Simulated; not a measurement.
**In2GaAs3: properties of a relaxed candidate**

Aim: for this structure of In2GaAs3, see whether it has a gap, which orbitals make up the states near it and how charge is shared, tighten the relaxation and compute its phonons.

Method: DFT PBE, scalar-relativistic, plane waves, PAW.

2 further runs of the same task are left out: 1 that didn't finish, 1 set aside as unsound or not needed.

## Step 1: Starting point

Symmetry: P3m1, No. 156, trigonal system. Conventional cell: a = 4.273 Å, b = 4.273 Å, c = 10.492 Å, α = 90.00°, β = 90.00°, γ = 120.00°. In (site symmetry 3m) has 4 As at 2.64 to 2.67 Å as nearest neighbours. In (site symmetry 3m) is surrounded by 4 As at 2.64 to 2.68 Å. Ga (site symmetry 3m) has 4 As at 2.49 to 2.58 Å as nearest neighbours. Around As (site symmetry 3m) lie 4 In at 2.64 to 2.67 Å. Around As (site symmetry 3m) lie 3 Ga at 2.58 Å and 1 In at 2.68 Å. Around As (site symmetry 3m) lie 1 Ga at 2.49 Å and 3 In at 2.64 Å.

Coordinates:

```
CELL_PARAMETERS angstrom
4.27281 0.00000 0.00000
-2.13641 3.70036 0.00000
0.00000 0.00000 10.49223
ATOMIC_POSITIONS crystal
In 0.33333 0.66667 0.00533
In 0.66667 0.33333 0.66029
Ga 0.00000 0.00000 0.33273
As 0.33333 0.66667 0.75117
As 0.66667 0.33333 0.40486
As 0.00000 0.00000 0.09563
```

The cell was relaxed beforehand at this level, from a generated guess; it is a trial structure. At a tolerance of 0.05 Å it has space group P3m1 (No. 156); it has 27.65 Å³/atom, an uncorrected energy of -0.26 eV/atom over the elements.

## Step 2: Static run: bands, density of states and charges

Contents of input.yaml:

```yaml
crystal:
  lattice:
    - [4.2728116051, 0.0, 0.0]
    - [-2.1364058025, 3.7003633956, 0.0]
    - [0.0, 0.0, 10.4922308]
  atoms:
    - { symbol: In, position: [0.3333333333, 0.6666666667, 0.005332] }
    - { symbol: In, position: [0.6666666667, 0.3333333333, 0.660285] }
    - { symbol: Ga, position: [0.0, 0.0, 0.332726] }
    - { symbol: As, position: [0.3333333333, 0.6666666667, 0.751167] }
    - { symbol: As, position: [0.6666666667, 0.3333333333, 0.404862] }
    - { symbol: As, position: [0.0, 0.0, 0.095627] }
basis:
  ecutwfc: 420
kpoints:
  mp_grid: { grid: [12, 12, 4] }
  band_path:
    path:
      - [[0.0, 0.0, 0.0], [0.5, 0.0, 0.0], [0.33333333, 0.33333333, 0.0], [0.0, 0.0, 0.0], [0.0, 0.0, 0.5], [0.5, 0.0, 0.5], [0.33333333, 0.33333333, 0.5], [0.0, 0.0, 0.5]]
      - [[0.5, 0.0, 0.5], [0.5, 0.0, 0.0]]
      - [[0.33333333, 0.33333333, 0.5], [0.33333333, 0.33333333, 0.0]]
    npoints: 14
hamiltonian:
  xc: pbe
scf:
  occupations: { method: gaussian, width: 0.1 }
  n_extra_bands: 15
output:
  forces: true
  stress: true
  eigenvalues: true
  populations: true
  dos: { projected: true, de: 0.02, nscf_kmesh: { grid: [15, 15, 5] } }
  bader: true
  write_density: true
  write_potential: true
  elf: true
  volumetric_format: npy
```

Run with:

```sh
$ dft run input.yaml --threads 4 --pin off --max-ram 8192MiB --backend cpu --events-out ev --progress --plain --runs-dir out
```

What it wrote:

```text
Warning: RAYON_NUM_THREADS=4 ignored (pool sized by the plan → 4); use --threads N
scf.n_extra_bands = 15 over 42 filled bands (N_el = 84.0): the run solves 57 bands
Engine: dft, aarch64-unknown-linux-gnu
Pseudopotentials: kind: paw
Pseudopotential: In, paw, valence charge 13, recommended cutoff 420 eV (normal), In.paw
Pseudopotential: Ga, paw, valence charge 13, recommended cutoff 420 eV (normal), Ga.paw
Pseudopotential: As, paw, valence charge 15, recommended cutoff 420 eV (normal), As.paw
Functional definition: PBE
  parameter kappa = 0.804
  parameter beta = 0.06672455060314922
  exchange = pbe_x(kappa = kappa, mu = beta*pi^2/3)
  correlation = pbe_c(beta = beta)
Crystal: 6 atoms, lattice volume = 165.892 Å³
Basis set: ecut = 420 eV, 3245 PW (Γ), exchange–correlation on 60×60×144 points (8 copies of the dense FFT grid, shifted against one another)
Bands: 57, of which v1, the nominal top of the filled ones, is band 42 counted from 1 (41 counted from 0)
Symmetry: 6 space group operations
Space group: P3m1 (ITA 156), of the structure as read, at distance tolerance 5.5e-5 Å
k-points: 69 of 576 (time reversal used)
Non-local potential: In, projectors of the file, l = 0: 2, l = 1: 2, l = 2: 2, l = 3: 2
Non-local potential: Ga, projectors of the file, l = 0: 2, l = 1: 2, l = 2: 3, l = 3: 1
Non-local potential: As, projectors of the file, l = 0: 2, l = 1: 2, l = 2: 3, l = 3: 1
PAW form: soft (Blöchl's): semilocal exchange-correlation on the pseudo side does not see the compensation charge
PAW one-centre angular grid: In, 590 points (default); XC on 64 Gauss nodes
PAW one-centre angular grid: Ga, 590 points (default); XC on 64 Gauss nodes
PAW one-centre angular grid: As, 590 points (default); XC on 64 Gauss nodes
Initial density: superposition of atomic densities (neutral atoms: chi_scale 0, normalization atom), corrected by the library's trained network
Initial wavefunctions: pseudopotential atomic-orbital guess
Functional: x = pbe(κ = 0.804, μ = 0.2195149727645171), c = pbe(β = 0.06672455060314922)
SCF iter   1: F=—  HF=-29548.660101 eV  |F-HF|=—  |Δ(HF+E_count)|=         —  Δρ=2.38e-3  dr2=3.29e-2  ethr=1.77e-3  ⟨swp⟩=6.0  Hψ=15073  notcnv=0  defer=176
preconditioner: auto → Resta (q_TF=auto, 2.436 Å⁻¹)  ε∞=2.9  [insulator: Δε(μ)=0.287 eV  Ē_g=15.462 eV  σ=0.100 eV  W_gap=0.74  n_scr=38 (ndim 8)  ℏωp=21.2 eV  f_vac=0.117  D(μ)=0.09/eV (n_scr^D=0)  ε∞_Penn≈2.9]
SCF iter   2: F=—  HF=-29548.650027 eV  |F-HF|=—  |Δ(HF+E_count)|=   1.01e-2  Δρ=1.21e-3  dr2=3.92e-3  ethr=3.92e-5  ⟨swp⟩=2.2  Hψ=5442  notcnv=0  defer=212
SCF iter   3: F=—  HF=-29548.649376 eV  |F-HF|=—  |Δ(HF+E_count)|=   6.51e-4  Δρ=4.85e-4  dr2=8.18e-4  ethr=4.67e-6  ⟨swp⟩=2.0  Hψ=5146  notcnv=0  defer=212
SCF iter   4: F=—  HF=-29548.649451 eV  |F-HF|=—  |Δ(HF+E_count)|=   7.53e-5  Δρ=2.16e-4  dr2=1.14e-4  ethr=9.74e-7  ⟨swp⟩=2.0  Hψ=5146  notcnv=0  defer=212
SCF iter   5: F=—  HF=-29548.649492 eV  |F-HF|=—  |Δ(HF+E_count)|=   4.06e-5  Δρ=9.27e-5  dr2=2.20e-5  ethr=1.36e-7  ⟨swp⟩=2.0  Hψ=5497  notcnv=0  defer=212
SCF iter   6: F=—  HF=-29548.649524 eV  |F-HF|=—  |Δ(HF+E_count)|=   3.17e-5  Δρ=2.94e-5  dr2=2.82e-6  ethr=2.61e-8  ⟨swp⟩=2.0  Hψ=5148  notcnv=0  defer=212
SCF iter   7: F=—  HF=-29548.649526 eV  |F-HF|=—  |Δ(HF+E_count)|=   2.00e-6  Δρ=1.32e-5  dr2=4.27e-7  ethr=3.36e-9  ⟨swp⟩=2.0  Hψ=5148  notcnv=0  defer=212
SCF iter   8: F=-29548.649526 eV  HF=-29548.649526 eV  |F-HF|=3.99e-8  |Δ(HF+E_count)|=   7.36e-7  Δρ=4.10e-6  dr2=2.66e-8  ethr=1.19e-10  ⟨swp⟩=14.4  Hψ=30492  notcnv=0
SCF 1 converged in 8 iterations: F = -29548.649526 eV  dr2 = 2.66e-8
NSCF: frozen V_eff on 129 k-points
NSCF: frozen V_eff on 119 k-points
SCF converged after 8 iterations
Free energy (F): -29548.649526 eV
Harris-Foulkes:  -29548.649526 eV  (|F-HF|=3.99e-8)
Internal energy: -29548.649090 eV  (E = F + TS)
E sigma→0 (E₀):  -29548.649308 eV
Entropy (-TS):   -0.000436 eV (-0.073 meV/atom)
Fermi energy:    7.232388 eV
--- Per-component energies (eV) ---
  E_band       = -995.985528
  E_kinetic    = 908.619107
  E_local      = -10793.766801  (includes V_loc(G=0)·N_el)
  E_nonlocal   = -852.495723
  E_hartree    = 5278.999049
  E_xc         = -735.361921
  E_vxc        = -491.750212  (∫ρ·V_xc dr)
  E_paw        = -15805.850395  (= ΣΔE_a)
  E_vpaw       = -324.588085  (= ΣTr[D̂ρ^β])
  E_aug_tail   = -0.000037  (compensation charges beyond the density's cutoff)
  E_ewald      = -7548.792369
  E_smearing   = -0.000436  (= −TS)
  E_closure    = -0.000000  (closes the sum)
  Σ components = -29548.649526   (vs F -29548.649526, Δ=0.00e0)
--- Forces (eV/Å), atoms counted from 1 ---
  atom   1  In     0.00000000     0.00000000     0.00021931
  atom   2  In     0.00000000     0.00000000     0.00050076
  atom   3  Ga     0.00000000     0.00000000    -0.00042323
  atom   4  As     0.00000000    -0.00000000    -0.00015463
  atom   5  As    -0.00000000     0.00000000    -0.00022411
  atom   6  As     0.00000000     0.00000000     0.00008762
  max |Σ_I F_I| component: 5.72e-6 eV/Å
--- Stress (GPa, compression-positive) ---
       -0.000044      -0.000000       0.000000
       -0.000000      -0.000044      -0.000000
        0.000000      -0.000000      -0.003080
  P = ⅓ Tr σ = -0.0011 GPa (-0.011 kbar)
--- Band table (eV; the first three rows and the last of 69) ---
  k-point 0: bands = ["-28.0127", "-28.0127", "-28.0003", "-27.9988", "-27.9988", "-27.7755", "-27.7704", "-27.7704", "-27.7627", "-27.7627", "-27.7492", "-27.7434", "-27.7434", "-27.7330", "-27.7330", "-7.6519", "-7.6061", "-7.6061", "-7.5654", "-7.5654", "-7.2075", "-7.1459", "-7.1361", "-7.1361", "-7.1026", "-7.1026", "-7.0356", "-7.0356", "-7.0027", "-7.0027", "-4.6173", "-3.6923", "-3.6342", "2.2258", "2.4818", "6.1462", "6.1462", "6.5535", "6.5535", "6.5729", "7.0636", "7.1865", "7.1865", "7.8784", "8.5204", "10.8768", "10.8768", "10.9443", "11.6767", "11.6767", "12.0276", "12.0276", "12.9180", "13.7011", "14.4997", "15.3528", "15.4579"]
  k-point 1: bands = ["-28.0127", "-28.0127", "-28.0003", "-27.9988", "-27.9988", "-27.7755", "-27.7704", "-27.7704", "-27.7627", "-27.7627", "-27.7492", "-27.7434", "-27.7434", "-27.7330", "-27.7330", "-7.6519", "-7.6061", "-7.6061", "-7.5654", "-7.5654", "-7.2065", "-7.1470", "-7.1361", "-7.1361", "-7.1025", "-7.1025", "-7.0356", "-7.0356", "-7.0027", "-7.0027", "-4.5571", "-4.0104", "-3.3478", "1.6300", "3.3588", "5.7054", "6.1131", "6.1131", "6.6524", "6.6524", "7.1055", "7.1055", "7.4206", "8.1474", "8.5551", "10.9443", "10.9772", "10.9772", "11.6569", "11.6569", "11.9636", "11.9636", "12.2752", "14.0740", "14.8226", "15.5932", "15.7663"]
  k-point 2: bands = ["-28.0127", "-28.0127", "-28.0003", "-27.9988", "-27.9988", "-27.7755", "-27.7704", "-27.7704", "-27.7627", "-27.7627", "-27.7492", "-27.7434", "-27.7434", "-27.7330", "-27.7330", "-7.6520", "-7.6061", "-7.6061", "-7.5654", "-7.5654", "-7.2055", "-7.1481", "-7.1362", "-7.1362", "-7.1025", "-7.1025", "-7.0355", "-7.0355", "-7.0027", "-7.0027", "-4.4482", "-4.2229", "-3.2147", "1.3646", "4.3785", "4.6496", "6.0866", "6.0866", "6.7993", "6.7993", "6.9701", "6.9701", "7.4872", "8.4160", "8.5978", "11.0611", "11.1013", "11.1013", "11.6256", "11.6256", "11.7124", "11.8849", "11.8849", "14.2060", "15.4266", "15.7215", "15.7633"]
  k-point 68: bands = ["-28.0125", "-28.0124", "-27.9999", "-27.9989", "-27.9989", "-27.7752", "-27.7705", "-27.7704", "-27.7626", "-27.7625", "-27.7490", "-27.7436", "-27.7434", "-27.7328", "-27.7327", "-7.6479", "-7.6323", "-7.5929", "-7.5684", "-7.5667", "-7.2576", "-7.2447", "-7.1079", "-7.0861", "-7.0818", "-7.0748", "-7.0406", "-7.0395", "-7.0073", "-7.0055", "-2.9594", "-2.8463", "-2.6723", "1.0645", "1.7039", "1.7428", "4.0040", "4.2027", "4.2393", "5.0374", "5.1328", "5.1924", "10.2965", "10.3766", "10.3925", "11.1504", "11.2489", "11.4310", "12.2394", "12.8209", "12.9049", "13.6466", "14.4345", "14.5227", "15.0718", "15.1336", "15.1409"]
--- Löwdin populations: 6 sites ---
  site symbol       q [e]
     0     In     12.7155
     1     In     12.7230
     2     Ga     12.9263
     3     As     15.2516
     4     As     15.0805
     5     As     15.1921
  spilling = 0.001322 (of n_electrons = 84.000000)
--- Bader charges: 6 sites ---
  site symbol  charge [e]  shift [e]
     0     In      0.7392     0.0020
     1     In      0.7283     0.0019
     2     Ga      0.6577     0.0004
     3     As     -0.7431     0.0019
     4     As     -0.6609     0.0008
     5     As     -0.7212     0.0016
  estimated error of the sums over rays = 3.5e-4 e
```

Wall time 96 s (4 threads of Arm Neoverse V1, shared host); peak memory 1.1 GiB.

Per atom:

```csv
atom,Löwdin electrons,Bader charge (e),Bader volume (Å³)
In1,12.72,+0.74,24.5
In2,12.72,+0.73,24.6
Ga3,12.93,+0.66,19.7
As4,15.25,-0.74,32.7
As5,15.08,-0.66,32.8
As6,15.19,-0.72,31.5
```

bands.tsv at the labelled points (eV, zero at the Fermi level; the bands nearest the Fermi level):

| point | band 39 | band 40 | band 41 | band 42 | band 43 | band 44 | band 45 | band 46 |
| --- | --- | --- | --- | --- | --- | --- | --- | --- |
| Γ | -0.68 | -0.66 | -0.17 | -0.05 | -0.05 | 0.65 | 1.29 | 3.64 |
| M | -2.32 | -2.22 | -1.48 | -1.32 | 1.41 | 1.64 | 2.08 | 2.17 |
| K | -3.24 | -1.81 | -1.73 | -1.61 | 2.13 | 2.14 | 2.18 | 4.59 |
| Γ | -0.68 | -0.66 | -0.17 | -0.05 | -0.05 | 0.65 | 1.29 | 3.64 |
| A | -0.43 | -0.43 | -0.26 | -0.26 | 0.26 | 1.18 | 1.36 | 3.83 |
| L | -2.25 | -1.89 | -1.07 | -0.99 | 0.66 | 1.68 | 2.16 | 3.06 |
| H | -2.99 | -2.19 | -2.10 | -2.04 | 3.06 | 3.14 | 3.16 | 3.92 |
| A | -0.43 | -0.43 | -0.26 | -0.26 | 0.26 | 1.18 | 1.36 | 3.83 |
| L | -2.25 | -1.89 | -1.07 | -0.99 | 0.66 | 1.68 | 2.16 | 3.06 |
| M | -2.32 | -2.22 | -1.48 | -1.32 | 1.41 | 1.64 | 2.08 | 2.17 |
| H | -2.99 | -2.19 | -2.10 | -2.04 | 3.06 | 3.14 | 3.16 | 3.92 |
| K | -3.24 | -1.81 | -1.73 | -1.61 | 2.13 | 2.14 | 2.18 | 4.59 |

States per cell in windows of 1 eV, from dos.tsv and pdos.tsv (zero at the Fermi level):

```csv
from,to,total,In 5s,In 5p,Ga 4s,Ga 4p,As 4s,As 4p
-8,-7,0.00,0.00,0.00,0.00,0.00,0.00,0.00
-7,-6,0.88,0.05,0.02,0.40,0.02,0.03,0.35
-6,-5,3.21,1.07,0.13,0.35,0.07,0.14,1.41
-5,-4,1.20,0.35,0.06,0.08,0.03,0.14,0.53
-4,-3,1.62,0.13,0.26,0.05,0.20,0.08,0.88
-3,-2,4.70,0.13,0.91,0.05,0.58,0.08,2.91
-2,-1,4.89,0.07,0.89,0.02,0.38,0.04,3.43
-1,0,1.51,0.01,0.22,0.00,0.05,0.01,1.19
0,1,0.18,0.02,0.02,0.04,0.02,0.03,0.06
1,2,2.10,0.28,0.33,0.25,0.29,0.27,0.59
2,3,4.24,0.72,0.93,0.22,0.40,0.41,1.22
3,4,2.75,0.26,0.83,0.08,0.48,0.15,0.70
4,5,4.89,0.16,1.82,0.05,0.86,0.11,1.10
5,6,4.48,0.10,1.55,0.04,0.67,0.12,0.97
```

Below -8 eV lie 66 or so more states.

Density in a lattice plane of the grid's cell (edges 4.27 and 10.49 Å, at 0.000 of the third edge), which holds Ga and As.

Values in e/Å³, 12 rows by 6 columns:
```
 0.03  0.04  0.06  0.08  0.06  0.04
 0.02  0.02  0.07  0.13  0.07  0.02
 0.03  0.05  0.19  0.36  0.19  0.05
 0.01  0.05  0.18  0.33  0.18  0.05
 0.00  0.02  0.07  0.11  0.07  0.02
 0.03  0.04  0.06  0.09  0.06  0.04
 0.48  0.23  0.18  0.21  0.18  0.23
47.54  1.17  0.18  0.15  0.18  1.17
 0.67  0.26  0.06  0.03  0.06  0.26
 1.57  0.45  0.09  0.03  0.09  0.45
28.42  1.70  0.21  0.11  0.21  1.70
 0.40  0.27  0.16  0.19  0.16  0.27
```
Columns run along the first of these edges and rows up along the second, over one cell in 6 and 12 even steps from the bottom left corner. Atoms in the plane (fractional): Ga at (0.00, 0.33), As at (0.00, 0.10).

ELF in the same plane.

Ten even steps from '0' (0.00) to '9' (0.76):
```
4432222234
0001222100
0002454200
0014787410
0026898620
0025666520
0013434310
0012232210
0001222100
1112444211
3345666543
2347777743
2036777630
0134444431
4442000244
9973000379
6786202687
3388424883
4698323896
7885323588
```
Columns run along the first of these edges and rows up along the second, over one cell in 10 and 20 even steps from the bottom left corner. Atoms in the plane (fractional): Ga at (0.00, 0.33), As at (0.00, 0.10).

Both are smooth fields of the valence electrons: close to the nuclei they are not physical.

Maxima of ELF outside the ion cores: 0.78 on the As–Ga line, 1.2 Å from As; 0.76 on the As–In line, 1.1 Å from As.

[end of part 1 of 3]
